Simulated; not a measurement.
# Numerical settings for Rn⁺

How sensitive is the result for the radon ion Rn+ to mesh, mixing and thresholds? A default run comes first. The defaults are a mesh step of 0.008 in ln r, a mesh end at 40 bohr or more, Anderson mixing 0.5 over 9 steps and a tight residual threshold, with the energy settled to 1e-9 hartree as well; every run has a cap on iterations.

Program: a radial shooting solver on a logarithmic mesh, Libxc functionals. Level of theory: scalar-relativistic Kohn-Sham, r2SCAN, spin-polarised, spherical densities, finite nucleus; open shells are filled with parallel spins first. These are calculated values, not measurements, unless marked.

## 1. What is computed

| Item | Value |
| --- | --- |
| element | radon (Z = 86) |
| charge | +1 |
| electrons | 85 |
| configuration | [Hg] 6p5 |
| nuclear rms radius | 5.6915 fm |

Outer shells as boxes (Hund's rule):

Rn⁺
```
[Hg] core
6p [↑↓][↑↓][↑ ]
```

In the logs a row gives level, spin channel, occupation and eigenvalue; Etot, Ekin, Encl (electron-nucleus), Eh (Hartree) and Exc are energies, all in hartree; err is the last residual, it the number of iterations.

## 2. Default settings

The run's settings:

```text
Z 86
configuration [Hg] 6p5
relativity scalar-relativistic
functional r2scan,r2scan
spin polarised
nucleus finite rms 5.6915 fm
c 137.035999084
max_iterations 87
```

Started as:

```sh
python run_ks.py task.json out
```

The same process makes all the runs of this session.

Output:

```text
1s      1   1.0000       -3626.36786172
2s      1   1.0000        -661.86428043
2p      1   3.0000        -561.36164673
3s      1   1.0000        -163.06950967
3p      1   3.0000        -134.53670240
3d      1   5.0000        -107.09515245
4s      1   1.0000         -39.42794427
4p      1   3.0000         -30.04849054
4d      1   5.0000         -19.67776228
4f      1   7.0000          -8.39530017
5s      1   1.0000          -7.88510330
5p      1   3.0000          -5.15073825
5d      1   5.0000          -2.08805317
6s      1   1.0000          -1.16945295
6p      1   3.0000          -0.61286953
1s      2   1.0000       -3626.36649641
2s      2   1.0000        -661.86411223
2p      2   3.0000        -561.36092525
3s      2   1.0000        -163.06908251
3p      2   3.0000        -134.53611473
3d      2   5.0000        -107.09453716
4s      2   1.0000         -39.42675905
4p      2   3.0000         -30.04730377
4d      2   5.0000         -19.67639929
4f      2   7.0000          -8.39375956
5s      2   1.0000          -7.88162112
5p      2   3.0000          -5.14850817
5d      2   5.0000          -2.08374366
6s      2   1.0000          -1.13978363
6p      2   2.0000          -0.58078639
Etot -23549.774285102252
Ekin 26986.990499754953
Encl -59039.2460147269
Eh 8922.270496311254
Exc -419.78926644155865
err 3.5596464999885285e-07
it 12
```

Run time: 0.36 s. Hardware: 1 thread of Arm Neoverse N1, shared host; peak memory 0.24 GiB.

Highest occupied level: 6p down at -15.804 eV.

Radial moments (bohr):

```
  level  occupation  energy (eV)     <r>  outermost maximum (interpolated)  90 % within  nodes
  5p up           3      -140.16  0.8715                             0.801         1.25      3
5p down           3      -140.10  0.8716                             0.801         1.25      3
  5d up           5      -56.819   1.076                             0.934         1.59      2
5d down           5      -56.702   1.074                             0.933         1.59      2
  6s up           1      -31.822   1.853                              1.65         2.67      5
6s down           1      -31.015   1.848                              1.64         2.67      5
  6p up           3      -16.677   2.333                              2.02         3.40      4
6p down           2      -15.804   2.345                              2.02         3.43      4
```

The radial density on a logarithmic grid:

```
r (bohr)  4πr²ρ (e/bohr)
0.000792           11.25
 0.00124           20.97
 0.00194           37.31
 0.00306           62.42
 0.00479           92.77
 0.00750           117.2
  0.0118           119.4
  0.0185           107.7
  0.0292           129.8
  0.0457           165.6
  0.0716           135.4
   0.113           150.8
   0.177           120.8
   0.279           101.2
   0.437           78.07
   0.683           32.81
    1.08           18.69
    1.69           6.691
    2.64           2.585
    4.17          0.2623
```

## 3. Mesh step in ln r 0.012

Input: that of step 2 with these lines changed.

```diff
@@ -7,2 +7,3 @@
 c 137.035999084
+mesh_step 0.012
 max_iterations 87
```

Output:

```text
1s      1   1.0000       -3626.36786203
2s      1   1.0000        -661.86428047
2p      1   3.0000        -561.36164700
3s      1   1.0000        -163.06951088
3p      1   3.0000        -134.53670382
3d      1   5.0000        -107.09515246
4s      1   1.0000         -39.42794429
4p      1   3.0000         -30.04849055
4d      1   5.0000         -19.67776228
4f      1   7.0000          -8.39530017
5s      1   1.0000          -7.88510331
5p      1   3.0000          -5.15073825
5d      1   5.0000          -2.08805317
6s      1   1.0000          -1.16945296
6p      1   3.0000          -0.61286954
1s      2   1.0000       -3626.36649672
2s      2   1.0000        -661.86411227
2p      2   3.0000        -561.36092552
3s      2   1.0000        -163.06908370
3p      2   3.0000        -134.53611616
3d      2   5.0000        -107.09453717
4s      2   1.0000         -39.42675907
4p      2   3.0000         -30.04730378
4d      2   5.0000         -19.67639929
4f      2   7.0000          -8.39375956
5s      2   1.0000          -7.88162113
5p      2   3.0000          -5.14850818
5d      2   5.0000          -2.08374367
6s      2   1.0000          -1.13978364
6p      2   2.0000          -0.58078640
Etot -23549.774294988576
Ekin 26986.990464375493
Encl -59039.24598668074
Eh 8922.27049350942
Exc -419.7892661927503
err 3.613043567369572e-07
it 12
```

Run time: 0.25 s. Hardware: 1 thread of Arm Neoverse N1, shared host; peak memory 0.24 GiB.

Change of E against the default run: -0.009886 mhartree.

## 4. Mesh step in ln r 0.08

Input: that of step 3 with these lines changed.

```diff
@@ -7,3 +7,3 @@
 c 137.035999084
-mesh_step 0.012
+mesh_step 0.08
 max_iterations 87
```

Output:

```text
Etot None
Ekin -5.475552777382955e+117
Encl -4.6563077920163616e+113
Eh 1.006374367252154e+224
Exc None
err None
it 2
```

It took 0.03 s on 1 thread of Arm Neoverse N1, shared host; peak memory 0.24 GiB.

At least one occupied level has no bound solution here (a level that could not be solved has no row), so no value is taken from this run.

## 5. Mesh step in ln r 0.02

Input: that of step 4 with these lines changed.

```diff
@@ -7,3 +7,3 @@
 c 137.035999084
-mesh_step 0.08
+mesh_step 0.02
 max_iterations 87
```

Output:

```text
1s      1   1.0000       -3626.36786953
2s      1   1.0000        -661.86428017
2p      1   3.0000        -561.36165254
3s      1   1.0000        -163.06953551
3p      1   3.0000        -134.53673539
3d      1   5.0000        -107.09515059
4s      1   1.0000         -39.42794461
4p      1   3.0000         -30.04849043
4d      1   5.0000         -19.67776195
4f      1   7.0000          -8.39529990
5s      1   1.0000          -7.88510334
5p      1   3.0000          -5.15073824
5d      1   5.0000          -2.08805319
6s      1   1.0000          -1.16945295
6p      1   3.0000          -0.61286954
1s      2   1.0000       -3626.36650423
2s      2   1.0000        -661.86411204
2p      2   3.0000        -561.36093102
3s      2   1.0000        -163.06910782
3p      2   3.0000        -134.53614770
3d      2   5.0000        -107.09453536
4s      2   1.0000         -39.42675938
4p      2   3.0000         -30.04730368
4d      2   5.0000         -19.67639896
4f      2   7.0000          -8.39375930
5s      2   1.0000          -7.88162114
5p      2   3.0000          -5.14850815
5d      2   5.0000          -2.08374366
6s      2   1.0000          -1.13978363
6p      2   2.0000          -0.58078639
Etot -23549.774497224804
Ekin 26986.989747615073
Encl -59039.245418838094
Eh 8922.270435000954
Exc -419.78926100273566
err 3.6865889997020694e-07
it 12
```

Wall time 0.16 s (1 thread of Arm Neoverse N1, shared host); peak memory 0.24 GiB.

Change of E against the default run: -0.2121 mhartree.

## 6. Mesh end (bohr) 8

Input: that of step 5 with these lines changed.

```diff
@@ -7,3 +7,3 @@
 c 137.035999084
-mesh_step 0.02
+mesh_end 8
 max_iterations 87
```

Output:

```text
1s      1   1.0000       -3626.36743870
2s      1   1.0000        -661.86386203
2p      1   3.0000        -561.36122812
3s      1   1.0000        -163.06909393
3p      1   3.0000        -134.53628665
3d      1   5.0000        -107.09473670
4s      1   1.0000         -39.42753063
4p      1   3.0000         -30.04807717
4d      1   5.0000         -19.67734922
4f      1   7.0000          -8.39488742
5s      1   1.0000          -7.88469669
5p      1   3.0000          -5.15033322
5d      1   5.0000          -2.08765513
6s      1   1.0000          -1.16911378
6p      1   3.0000          -0.61254734
1s      2   1.0000       -3626.36607347
2s      2   1.0000        -661.86369384
2p      2   3.0000        -561.36050668
3s      2   1.0000        -163.06866680
3p      2   3.0000        -134.53569901
3d      2   5.0000        -107.09412145
4s      2   1.0000         -39.42634548
4p      2   3.0000         -30.04689046
4d      2   5.0000         -19.67598630
4f      2   7.0000          -8.39334690
5s      2   1.0000          -7.88121475
5p      2   3.0000          -5.14810332
5d      2   5.0000          -2.08334590
6s      2   1.0000          -1.13944912
6p      2   2.0000          -0.58045864
Etot -23549.774099064984
Ekin 26986.99320796282
Encl -59039.28235872635
Eh 8922.304936106155
Exc -419.78988440761174
err 3.525248137999065e-07
it 12
```

Wall time 0.34 s (1 thread of Arm Neoverse N1, shared host); peak memory 0.24 GiB.

Change of E against the default run: +0.186 mhartree.

## 7. Mesh end (bohr) 1

Input: that of step 6 with these lines changed.

```diff
@@ -7,3 +7,3 @@
 c 137.035999084
-mesh_end 8
+mesh_end 1
 max_iterations 87
```

Output:

```text
1s      1   1.0000       -3602.50054524
2s      1   1.0000        -639.79618245
2p      1   3.0000        -539.15260261
3s      1   1.0000        -143.62528268
3p      1   3.0000        -115.15515259
3d      1   5.0000         -87.45740885
4s      1   1.0000         -23.27139388
4p      1   3.0000         -14.28442071
4d      1   5.0000          -4.18528498
4f      1   7.0000           7.07696827
5s      1   1.0000           7.58207564
5p      1   3.0000          11.98800643
5d      1   5.0000          17.45048255
6s      1   1.0000          39.01433419
6p      1   3.0000          44.28128132
1s      2   1.0000       -3602.45691616
2s      2   1.0000        -639.78649270
2p      2   3.0000        -539.12661671
3s      2   1.0000        -143.61053814
3p      2   3.0000        -115.13461184
3d      2   5.0000         -87.43505935
4s      2   1.0000         -23.24872413
4p      2   3.0000         -14.26146473
4d      2   5.0000          -4.15978980
4f      2   7.0000           7.10453244
5s      2   1.0000           7.58178951
5p      2   3.0000          11.98474852
5d      2   5.0000          17.45385203
6s      2   1.0000          39.15606642
6p      2   2.0000          44.43080912
Etot -23122.856401092777
Ekin 28263.394992143316
Encl -61152.56837530332
Eh 10220.480174708151
Exc -454.16319264092033
err 1.2581733413246074e-06
it 10
```

It took 0.26 s on 1 thread of Arm Neoverse N1, shared host; peak memory 0.24 GiB.

An occupied level is unbound or could not be solved, so this is no valid solution, whatever the residual; it is left out below.

## 8. Residual threshold 0.1

Input: that of step 7 with these lines changed.

```diff
@@ -7,3 +7,3 @@
 c 137.035999084
-mesh_end 1
+threshold 0.1
 max_iterations 87
```

Output:

```text
1s      1   1.0000       -3626.36785240
2s      1   1.0000        -661.86426410
2p      1   3.0000        -561.36163043
3s      1   1.0000        -163.06949306
3p      1   3.0000        -134.53668600
3d      1   5.0000        -107.09513595
4s      1   1.0000         -39.42793140
4p      1   3.0000         -30.04847795
4d      1   5.0000         -19.67774992
4f      1   7.0000          -8.39528766
5s      1   1.0000          -7.88509273
5p      1   3.0000          -5.15072769
5d      1   5.0000          -2.08804384
6s      1   1.0000          -1.16944840
6p      1   3.0000          -0.61286431
1s      2   1.0000       -3626.36648686
2s      2   1.0000        -661.86409608
2p      2   3.0000        -561.36090902
3s      2   1.0000        -163.06906589
3p      2   3.0000        -134.53609830
3d      2   5.0000        -107.09452071
4s      2   1.0000         -39.42674612
4p      2   3.0000         -30.04729106
4d      2   5.0000         -19.67638681
4f      2   7.0000          -8.39374697
5s      2   1.0000          -7.88161089
5p      2   3.0000          -5.14849795
5d      2   5.0000          -2.08373350
6s      2   1.0000          -1.13977571
6p      2   2.0000          -0.58078100
Etot -23549.774285642783
Ekin 26986.99001166741
Encl -59039.24481289966
Eh 8922.269764312234
Exc -419.78924872276514
err 2.2283632555672406e-05
it 10
```

Run time: 0.32 s. Hardware: 1 thread of Arm Neoverse N1, shared host; peak memory 0.24 GiB.

Change of E against the default run: -0.0005405 mhartree.

(Continued in part 2 of 2.)
